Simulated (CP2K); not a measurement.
**CH9PSi2 (SMILES C[SiH2][SiH2]P) at GFN2-xTB**

What is the vertical electron affinity of CH9PSi2 at GFN2-xTB? 

The results are computed with CP2K 2026.2.

3 further runs of the same task are left out: 1 that didn't finish, 2 set aside as unsound or not needed.

## 1. The structure to begin with

CH9PSi2 has 13 atoms, charge 0, and is taken as a singlet. SMILES: `C[SiH2][SiH2]P`. The shape comes from a force field and isn't a relaxed structure. This is one conformer, not always the lowest.

Bond lengths: C1–Si2 1.786 Å, Si2–Si3 2.286 Å, Si3–P4 2.204 Å, C1–H5 1.084 Å, C1–H6 1.151 Å, C1–H7 1.091 Å, Si2–H8 1.465 Å, Si2–H9 1.515 Å, Si3–H10 1.525 Å, Si3–H11 1.496 Å, P4–H12 1.364 Å, P4–H13 1.484 Å. Some angles: C1–Si2–Si3 109.1°, Si2–Si3–P4 114.9°, C1–Si2–H8 111.5°, C1–Si2–H9 107.6°, Si3–Si2–H8 108.6°, Si3–Si2–H9 110.3°, Si2–C1–H5 115.4°, Si2–C1–H6 113.6°, Si2–C1–H7 113.5°, Si2–Si3–H10 110.2°.

## 2. Energy and forces at GFN2-xTB

File job.inp:

```
&GLOBAL
  PROJECT job
  RUN_TYPE ENERGY_FORCE
  PRINT_LEVEL MEDIUM
&END GLOBAL

&FORCE_EVAL
  METHOD Quickstep
  &DFT
    &QS
      METHOD XTB
      EPS_DEFAULT 1.0E-10
      &XTB
        GFN_TYPE TBLITE
        &TBLITE
          METHOD GFN2
        &END TBLITE
        CHECK_ATOMIC_CHARGES F
      &END XTB
    &END QS
    &POISSON
      PERIODIC NONE
      POISSON_SOLVER ANALYTIC
    &END POISSON
    &SCF
      SCF_GUESS ATOMIC
      EPS_SCF 1.0E-07
      MAX_SCF 150
      ADDED_MOS 4
      &DIAGONALIZATION
        ALGORITHM STANDARD
      &END DIAGONALIZATION
      &MIXING
        METHOD DIRECT_P_MIXING
        ALPHA 0.4
      &END MIXING
      &SMEAR ON
        METHOD FERMI_DIRAC
        ELECTRONIC_TEMPERATURE [K] 300
      &END SMEAR
    &END SCF
    &PRINT
      &MOMENTS
        PERIODIC F
        REFERENCE COM
        MAX_MOMENT 1
      &END MOMENTS
      &MO ON
        ENERGIES T
        OCCUPATION_NUMBERS T
        NDIGITS 6
        &EACH
          QS_SCF 0
        &END EACH
        ADD_LAST NUMERIC
      &END MO
      &HIRSHFELD OFF
      &END HIRSHFELD
    &END PRINT
  &END DFT
  &SUBSYS
    &CELL
      ABC 17.1 16.2 15.9
      PERIODIC NONE
    &END CELL
    &COORD
      C     -1.714300     0.033200     0.922800
      Si    -0.505700    -1.213300     0.505500
      Si     1.388900    -0.192400    -0.264300
      P      1.112100     1.039600    -2.070600
      H     -1.397200     0.759700     1.662400
      H     -2.029100     0.686400     0.028700
      H     -2.655000    -0.379100     1.292100
      H     -1.004700    -2.118300    -0.532800
      H     -0.203600    -1.999100     1.764700
      H      1.964100     0.729200     0.806500
      H      2.455100    -1.197300    -0.564800
      H      2.306200     1.699300    -2.087200
      H      0.303500     2.117400    -1.448200
    &END COORD
    &TOPOLOGY
      &CENTER_COORDINATES
      &END CENTER_COORDINATES
    &END TOPOLOGY
  &END SUBSYS
  &PRINT
    &FORCES ON
    &END FORCES
  &END PRINT
&END FORCE_EVAL
```

Started as:

```
$ OMP_NUM_THREADS=1 cp2k.psmp -i job.inp -o job.out
```

The log of the run:

```text
CP2K| version string:                                       CP2K version 2026.2
[...]
 GLOBAL| Method name                                                        CP2K
[...]
 GLOBAL| Run type                                                   ENERGY_FORCE
[...]
                             - Atoms:                                         13
[...]
                             - Spherical basis functions:                     40
[...]
 Number of electrons:                                                         26
[...]
  *** SCF run converged in    19 steps ***
[...]
  Fermi energy:                                                -0.24996475818069
[...]
 TB_DIPOLE| Moment [Debye]         -0.23972550      -1.43638466       1.75849271
 TB_DIPOLE| Derivative [a.u.]       0.00000000       0.00000000       0.00000000
[...]
 ENERGY| Total FORCE_EVAL ( QS ) energy [hartree]            -12.665142187316304
 FORCES| Atomic forces [hartree/bohr]
 FORCES|   Atom     x               y               z               |f|
 FORCES|      1 -5.77402170E-02  5.86661446E-02 -9.47261185E-03   8.28575860E-02
 FORCES|      2  3.80314109E-02 -4.46418266E-02 -2.04066051E-03   5.86808759E-02
 FORCES|      3  2.13246262E-02  3.65978161E-03  1.81730291E-02   2.82558431E-02
 FORCES|      4 -2.83294735E-02  1.41684708E-02 -6.27002938E-03   3.22895944E-02
 FORCES|      5  4.04312982E-03 -8.77258764E-04  3.38896724E-03   5.34804457E-03
 FORCES|      6  9.72918325E-03 -1.86921576E-02  1.95439817E-02   2.87405808E-02
 FORCES|      7  1.20161272E-03 -6.02042960E-04  1.95648548E-04   1.35816318E-03
 FORCES|      8 -3.15466494E-03 -2.79834092E-03  1.49248661E-03   4.47326940E-03
 FORCES|      9 -3.12398761E-03  4.88944517E-03 -1.18406514E-02   1.31858636E-02
 FORCES|     10 -2.60242439E-03 -9.36193048E-03 -8.73302240E-03   1.30646100E-02
 FORCES|     11 -4.83817300E-03  7.70823399E-03  2.40673046E-04   9.10399433E-03
 FORCES|     12  5.03095171E-03  7.00786981E-03  5.33193351E-03   1.01415102E-02
 FORCES|     13  2.04280259E-02 -1.91263886E-02 -1.00097441E-02   2.97206656E-02
[...]
```

Run time: 0.9 s. Hardware: 1 thread of Intel Xeon 6975P-C (Granite Rapids), shared host; peak memory 0.19 GiB.

## 3. The doublet anion

File gas.inp:

```
&global
 project gas
 run_type ENERGY_FORCE
 print_level MEDIUM
&end global

&force_eval
 method Quickstep
 &dft
  charge -1
  multiplicity 2
  unrestricted_kohn_sham T
  &qs
   method XTB
   eps_default 1.0E-10
   &xtb
    gfn_type TBLITE
    &tblite
     method GFN2
    &end tblite
    check_atomic_charges F
   &end xtb
  &end qs
  &poisson
   periodic NONE
   poisson_solver ANALYTIC
  &end poisson
  &scf
   scf_guess ATOMIC
   eps_scf 1.0E-07
   max_scf 150
   added_mos 8
   &diagonalization
    algorithm STANDARD
   &end diagonalization
   &mixing
    method DIRECT_P_MIXING
    alpha 0.4
   &end mixing
  &end scf
  &print
   &moments
    periodic F
    reference COM
    max_moment 1
   &end moments
   &mo ON
    energies T
    occupation_numbers T
    ndigits 6
    &each
     qs_scf 0
    &end each
    add_last NUMERIC
   &end mo
   &hirshfeld OFF
   &end hirshfeld
  &end print
 &end dft
 &subsys
  &cell
   abc 17.1 16.2 15.9
   periodic NONE
  &end cell
  &coord
   C     -1.714300     0.033200     0.922800
   Si    -0.505700    -1.213300     0.505500
   Si     1.388900    -0.192400    -0.264300
   P      1.112100     1.039600    -2.070600
   H     -1.397200     0.759700     1.662400
   H     -2.029100     0.686400     0.028700
   H     -2.655000    -0.379100     1.292100
   H     -1.004700    -2.118300    -0.532800
   H     -0.203600    -1.999100     1.764700
   H      1.964100     0.729200     0.806500
   H      2.455100    -1.197300    -0.564800
   H      2.306200     1.699300    -2.087200
   H      0.303500     2.117400    -1.448200
  &end coord
  &topology
   &center_coordinates
   &end center_coordinates
  &end topology
 &end subsys
 &print
  &forces ON
  &end forces
 &end print
&end force_eval
```

Started as:

```
$ OMP_NUM_THREADS=1 cp2k.psmp -i gas.inp > gas.out 2>&1
```

The log of the run:

```text
CP2K| version string:                                       CP2K version 2026.2
[...]
 GLOBAL| Method name                                                        CP2K
[...]
 GLOBAL| Run type                                                   ENERGY_FORCE
[...]
                             - Atoms:                                         13
[...]
                             - Spherical basis functions:                     40
[...]
 Number of electrons:                                                         14
[...]
  *** SCF run converged in    25 steps ***
[...]
  Fermi energy:                                                -0.03747123521160
[...]
 TB_DIPOLE| Moment [Debye]         -1.61455825      -3.35175982       4.17146576
 TB_DIPOLE| Derivative [a.u.]       0.00000000       0.00000000       0.00000000
[...]
 ENERGY| Total FORCE_EVAL ( QS ) energy [hartree]            -12.793918134748411
 FORCES| Atomic forces [hartree/bohr]
 FORCES|   Atom     x               y               z               |f|
 FORCES|      1 -6.06506969E-02  6.08442045E-02 -5.56609301E-03   8.60901019E-02
 FORCES|      2  6.08066200E-02 -5.00307541E-02 -1.29933910E-02   7.98082051E-02
 FORCES|      3 -9.70373907E-03  1.97221262E-02  1.59554635E-02   2.71606633E-02
 FORCES|      4 -6.99973714E-03 -2.18700728E-02 -2.16998664E-02   3.15939964E-02
 FORCES|      5  4.61076329E-03  3.04915178E-04  3.84301362E-03   6.01006365E-03
 FORCES|      6  1.11803252E-02 -1.92264847E-02  1.92143877E-02   2.93913266E-02
 FORCES|      7 -1.90285890E-03 -7.41821455E-04  1.60090829E-03   2.59501029E-03
 FORCES|      8 -5.16973640E-03 -4.11838653E-03  3.65126111E-03   7.55109196E-03
 FORCES|      9 -1.09881641E-02  1.17568547E-03 -4.89935931E-03   1.20882467E-02
 FORCES|     10  2.32546743E-03 -1.03190171E-02 -6.03514919E-03   1.21783799E-02
 FORCES|     11  5.25475242E-04  2.41091839E-03 -1.51004603E-03   2.89290352E-03
 FORCES|     12  9.64877300E-04  1.86164855E-02  4.34202673E-03   1.91404732E-02
 FORCES|     13  1.50014041E-02  3.23220145E-03  4.09684398E-03   1.58831163E-02
[...]
```

Run time: 1.1 s. Hardware: 1 thread of Intel Xeon 6975P-C (Granite Rapids), shared host; peak memory 0.19 GiB.

## 4. What came out

Level: GFN2-xTB.

| quantity | value |
| --- | --- |
| singlet CH9PSi2: total energy | -12.66514 Eh |
| singlet CH9PSi2: dipole moment (from atomic charges alone) | 2.28 D |
| singlet CH9PSi2: HOMO energy | -10.01 eV |
| singlet CH9PSi2: LUMO energy | -5.91 eV |
| singlet CH9PSi2: HOMO–LUMO gap | 4.11 eV |
| singlet CH9PSi2: largest force on an atom | 4.261 eV/Å |
| doublet anion: total energy | -12.79392 Eh |
| doublet anion: HOMO energy (highest over α and β) | -1.13 eV |
| doublet anion: LUMO energy (lowest over α and β) | -0.91 eV |
| doublet anion: largest force on an atom | 4.427 eV/Å |
| vertical electron affinity (to the doublet anion) | 3.504 eV |

At fixed nuclei the extra electron is bound by 3.50 eV (338 kJ/mol). The largest force (singlet CH9PSi2) is 4.26 eV/Å: the shape isn't a stationary point for this species at this level. A minimal valence basis can't be trusted even for the sign of an electron affinity. xTB total energies overstate such differences by several eV unless an empirical shift is taken off; none is applied here. The dipole (singlet CH9PSi2) comes from point charges on the atoms alone, without atomic dipoles, so it is partial.
